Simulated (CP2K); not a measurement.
# GFN1-xTB run of ZrCl4 (zirconium tetrachloride)

Aim: the energy change on altering one bond length of ZrCl4 (zirconium tetrachloride) at GFN1-xTB, from 2 runs. 

Program for the calculation: CP2K 2026.2.

1 further run of the same task is left out (set aside as unsound or not needed).

## Step 1: The molecule

ZrCl4 has 5 atoms, charge 0, and is taken as a singlet. SMILES: `[Cl][Zr]([Cl])([Cl])[Cl]`. The shape comes from GFN2-xTB, which is rough for such elements, and wasn't checked as a minimum.

Bond lengths: Cl1–Zr2 2.251 Å, Zr2–Cl3 2.252 Å, Zr2–Cl4 2.251 Å, Zr2–Cl5 2.252 Å. Angles: Cl1–Zr2–Cl3 109.5°, Cl1–Zr2–Cl4 109.4°, Cl1–Zr2–Cl5 109.5°, Cl3–Zr2–Cl4 109.5°, Cl3–Zr2–Cl5 109.5°, Cl4–Zr2–Cl5 109.5°.

## Step 2: Energy and forces at GFN1-xTB

molecule.xyz

```xyz
5

Cl    -0.107850    -0.224250     2.237220
Zr     0.000550     0.000050    -0.000320
Cl     1.502840    -1.458180    -0.829890
Cl    -2.023690    -0.418070    -0.892630
Cl     0.628140     2.100460    -0.514380
```

job.py

```python
import numpy as np
from ase.io import read
from ase.calculators.cp2k import CP2K

atoms = read("molecule.xyz")
atoms.set_cell([11.5, 11.6, 11.1])
atoms.center()
inp = """
&FORCE_EVAL
 METHOD Quickstep
 &DFT
  # Quickstep
  &QS
   METHOD XTB
   EPS_DEFAULT 1.0E-10
   &XTB
    GFN_TYPE 1
    CHECK_ATOMIC_CHARGES F
   &END XTB
  &END QS
  # isolated system
  &POISSON
   PERIODIC NONE
   POISSON_SOLVER ANALYTIC
  &END POISSON
  # SCF settings
  &SCF
   SCF_GUESS ATOMIC
   EPS_SCF 1.0E-07
   MAX_SCF 25
   &OT
    MINIMIZER CG
    PRECONDITIONER FULL_ALL
    ENERGY_GAP 0.5
    STEPSIZE 0.02
   &END OT
   &OUTER_SCF
    EPS_SCF 1.0E-07
    MAX_SCF 3
   &END OUTER_SCF
  &END SCF
  &PRINT
   &MOMENTS
    PERIODIC F
    REFERENCE COM
    MAX_MOMENT 1
   &END MOMENTS
   &MO_CUBES
    NLUMO 1
    NHOMO -1
    WRITE_CUBE F
   &END MO_CUBES
   &HIRSHFELD OFF
   &END HIRSHFELD
  &END PRINT
 &END DFT
 &SUBSYS
 &END SUBSYS
&END FORCE_EVAL
"""
calculator = CP2K(command="cp2k.psmp -s", label="calc", inp=inp, basis_set=None, basis_set_file=None, potential_file=None, pseudo_potential=None, xc=None, cutoff=None, max_scf=None, charge=None, uks=False,
            force_eval_method=None, print_level="LOW", poisson_solver=None, stress_tensor=False)
atoms.calc = calculator
e = atoms.get_potential_energy()
f = atoms.get_forces()
print(f"energy = {e:.6f} eV")
print("forces (eV/angstrom):")
for s, v in zip(atoms.get_chemical_symbols(), f):
    print(f"{s:2s} {v[0]:10.5f} {v[1]:10.5f} {v[2]:10.5f}")
```

Launch:

```console
$ OMP_NUM_THREADS=1 python job.py
```

Output:

```text
energy = -508.056167 eV
forces (eV/angstrom):
Cl   -0.02924   -0.06313    0.62915
Zr    0.00909   -0.00322   -0.00516
Cl    0.41364   -0.40085   -0.22832
Cl   -0.56891   -0.11760   -0.25206
Cl    0.17542    0.58479   -0.14361
```

calc.out (excerpt; [...] marks lines left out):

```text
CP2K| version string:                                       CP2K version 2026.2
[...]
 GLOBAL| Method name                                                        CP2K
[...]
 GLOBAL| Run type                                                   ENERGY_FORCE
[...]
 *** WARNING in qs_kind_types.F:2330 :: Information provided in the input ***
 *** file regarding BASIS for KIND <Cl> will be ignored!                  ***
 *** WARNING in qs_kind_types.F:2330 :: Information provided in the input ***
 *** file regarding BASIS for KIND <Zr> will be ignored!                  ***
[...]
                             - Atoms:                                          5
[...]
                             - Spherical basis functions:                     45
[...]
 Number of electrons:                                                         32
[...]
     1 OT CG       0.20E-01    0.0     0.07071473       -18.4602919356 -1.85E+01
[...]
    15 OT CG       0.24E+00    0.0     0.00000004       -18.6707214100 -1.77E-12
  *** SCF run converged in    15 steps ***
[...]
 TB_DIPOLE| Moment [Debye]          0.00152162       0.00101375      -0.00090589
 TB_DIPOLE| Derivative [a.u.]       0.00000000       0.00000000       0.00000000
[...]
 ENERGY| Total FORCE_EVAL ( QS ) energy [hartree]            -18.670721410020423
[...]
```

Run time: 1.8 s. Hardware: 1 thread of Intel Xeon 6975P-C (Granite Rapids), shared host; peak memory 0.19 GiB.

## Step 3: The distorted shape

molecule.xyz

```xyz
5

Cl     0.042378    -0.370072     2.154264
Zr     0.150778    -0.145772    -0.083276
Cl     1.502840    -1.458180    -0.829890
Cl    -1.873462    -0.563892    -0.975586
Cl     0.778368     1.954638    -0.597336
```

job.py

```python
import numpy as np
from ase.io import read
from ase.calculators.cp2k import CP2K

atoms = read("molecule.xyz")
atoms.set_cell([11.4, 11.4, 11.1])
atoms.center()
template = """
&FORCE_EVAL
  METHOD Quickstep
  &DFT
    # Quickstep
    &QS
      METHOD XTB
      EPS_DEFAULT 1.0E-10
      &XTB
        GFN_TYPE 1
        CHECK_ATOMIC_CHARGES F
      &END XTB
    &END QS
    &POISSON
      PERIODIC NONE
      POISSON_SOLVER ANALYTIC
    &END POISSON
    &SCF
      SCF_GUESS ATOMIC
      EPS_SCF 1.0E-07
      MAX_SCF 30
      &OT
        MINIMIZER DIIS
        PRECONDITIONER FULL_ALL
      &END OT
      &OUTER_SCF
        EPS_SCF 1.0E-07
        MAX_SCF 8
      &END OUTER_SCF
    &END SCF
    &PRINT
      &MOMENTS
        PERIODIC F
        REFERENCE COM
        MAX_MOMENT 1
      &END MOMENTS
      &MO_CUBES
        NLUMO 1
        NHOMO -1
        WRITE_CUBE F
      &END MO_CUBES
      &HIRSHFELD OFF
      &END HIRSHFELD
    &END PRINT
  &END DFT
  &SUBSYS
  &END SUBSYS
&END FORCE_EVAL
"""
calc = CP2K(command="cp2k.psmp -s", label="qs", inp=template, basis_set=None, basis_set_file=None, potential_file=None, pseudo_potential=None, xc=None, cutoff=None, max_scf=None, charge=None, uks=False,
            force_eval_method=None, print_level="LOW", poisson_solver=None, stress_tensor=False)
atoms.calc = calc
e = atoms.get_potential_energy()
f = atoms.get_forces()
print(f"energy = {e:.6f} eV")
print("forces (eV/angstrom):")
for s, v in zip(atoms.get_chemical_symbols(), f):
    print(f"{s:2s} {v[0]:10.5f} {v[1]:10.5f} {v[2]:10.5f}")
```

Launch:

```console
$ OMP_NUM_THREADS=1 python job.py
```

Output:

```text
energy = -507.050841 eV
forces (eV/angstrom):
Cl   -0.04894   -0.05587    0.71846
Zr   -6.41754    6.23488    3.54363
Cl    6.94190   -6.73737   -3.83321
Cl   -0.65767   -0.11729   -0.27547
Cl    0.18226    0.67565   -0.15341
```

qs.out (excerpt; [...] marks lines left out):

```text
CP2K| version string:                                       CP2K version 2026.2
[...]
 GLOBAL| Method name                                                        CP2K
[...]
 GLOBAL| Run type                                                   ENERGY_FORCE
[...]
 *** WARNING in qs_kind_types.F:2330 :: Information provided in the input ***
 *** file regarding BASIS for KIND <Cl> will be ignored!                  ***
 *** WARNING in qs_kind_types.F:2330 :: Information provided in the input ***
 *** file regarding BASIS for KIND <Zr> will be ignored!                  ***
[...]
                             - Atoms:                                          5
[...]
                             - Spherical basis functions:                     45
[...]
 Number of electrons:                                                         32
[...]
     1 OT DIIS     0.15E+00    0.0     0.11621032       -18.4440533607 -1.84E+01
[...]
     7 OT DIIS     0.15E+00    0.0     0.00000007       -18.6337763553 -4.06E-11
  *** SCF run converged in     7 steps ***
[...]
 TB_DIPOLE| Moment [Debye]          0.83616356      -0.80889495      -0.46179616
 TB_DIPOLE| Derivative [a.u.]       0.00000000       0.00000000       0.00000000
[...]
 ENERGY| Total FORCE_EVAL ( QS ) energy [hartree]            -18.633776355329129
[...]
```

Run time: 2 s. Hardware: 1 thread of Intel Xeon 6975P-C (Granite Rapids), shared host; peak memory 0.19 GiB.

## Step 4: What came out

Level: GFN1-xTB.

| quantity | value |
| --- | --- |
| first shape: total energy | -18.67072 Eh |
| first shape: dipole moment (from atomic charges alone) | 0.00 D |
| first shape: HOMO energy | -13.72 eV |
| first shape: dispersion energy | -8.61 kJ/mol |
| distorted shape: total energy | -18.63378 Eh |
| distorted shape: dipole moment (from atomic charges alone) | 1.25 D |
| distorted shape: HOMO energy | -13.63 eV |
| distorted shape: dispersion energy | -8.71 kJ/mol |
| energy change with the Zr2–Cl3 bond shortened from 2.252 to 2.027 Å | 1.005 eV |

What this shows: With the Zr2–Cl3 bond shortened from 2.252 to 2.027 Å the energy rises by 1.01 eV (97 kJ/mol). The first shape isn't relaxed at this level, so the change isn't measured from a minimum. The dipole (distorted shape) comes from point charges on the atoms alone, without atomic dipoles, so it is partial.
